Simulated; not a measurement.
**CsH: how the settings move a relaxation**

Question: which choices in the input matter for CsH?

Program: an electronic-structure code. Level of theory: reference: DFT, PBE, PAW with the program's default frozen-core files, scalar-relativistic. These are calculated values, not measurements.

1 further run of the same task is left out (it didn't finish).

### 1 Starting point

It takes space group Fm-3m (No. 225, cubic). The conventional cell has a = 6.246 Å, b = 6.246 Å, c = 6.246 Å, α = 90.00°, β = 90.00°, γ = 90.00°. Around Cs (site symmetry m-3m) lie 6 H at 3.12 Å. Around H (site symmetry m-3m) lie 6 Cs at 3.12 Å.

As a file:

```cif
data_structure
_symmetry_space_group_name_H-M 'P 1'
_symmetry_Int_Tables_number 1
_cell_length_a 4.4165
_cell_length_b 4.4165
_cell_length_c 4.4165
_cell_angle_alpha 60.000
_cell_angle_beta 60.000
_cell_angle_gamma 60.000
_cell_volume 60.91
loop_
_atom_site_label
_atom_site_type_symbol
_atom_site_fract_x
_atom_site_fract_y
_atom_site_fract_z
_atom_site_occupancy
Cs1 Cs 0.00000 0.00000 0.00000 1
H1 H 0.50000 0.50000 0.50000 1
```

### 2 The reference run

File input.yaml:

```yaml
crystal:
  lattice:
    - [0.0, 3.1229205146, 3.1229205146]
    - [3.1229205146, 0.0, 3.1229205146]
    - [3.1229205146, 3.1229205146, 0.0]
  atoms:
    - { symbol: Cs, position: [0.0, 0.0, 0.0] }
    - { symbol: H, position: [0.5, 0.5, 0.5] }
kpoints:
  mp_grid: { grid: [7, 7, 7] }
scf:
  occupations: { method: fermi_dirac, width: 0.02 }
hamiltonian:
  xc: pbe
  pseudopotentials: { kind: paw }
output:
  forces: true
  stress: true
  efg: { contact_densities: true }
relax:
  f_tol: 0.005
  max_steps: 80
  cell: {}
```

The run is started by

```
$ dft run input.yaml --threads 1 --pin off --max-ram 2048MiB --backend cpu --events-out ev --progress --plain --runs-dir out
```

### 3 Changed: max_displacement 0.1

input.yaml: that of step 2 with these lines changed.

```diff
@@ -19,2 +19,6 @@
   efg: { contact_densities: true }
+  write_density: true
+  write_potential: true
+  elf: true
+  volumetric_format: npy
 relax:
@@ -23 +27,2 @@
   cell: {}
+  max_displacement: 0.1
```

**Question.** What will these runs give? Wanted: for each run, ending; energy change; pressure; gap; force.

As calculated:

| run | ending | energy change | pressure (GPa) | gap (eV) | force (eV/Å) | cycles | time |
| --- | --- | --- | --- | --- | --- | --- | --- |
| reference | converged | 0 | 0.0 | 2.60 | 0.00 | 29 | 7.7 s |
| 1: max_displacement 0.1 | converged | 0.0 meV/atom | 0.0 | 2.60 | 0.00 | 29 | 8.2 s |

Times don't compare one to one where runs were asked for different outputs or read a saved state (see the inputs); cycles may leave out searches for a lower state.

Energy and cycle count are those of the reference, so the change (walk settings) left the result and the number of cycles as they were. The gap of the reference lacks spin-orbit coupling, though the cell holds Cs.

The gaps are Kohn-Sham values of a semilocal functional, not quasiparticle or optical gaps. Such gaps usually fall short of the measured ones.

Cost: of two timed runs behind this (inputs of 2 atoms), the shorter took 7.7 s of wall time and the longer 8.2 s, on one thread (processor not recorded). The program was a development build.
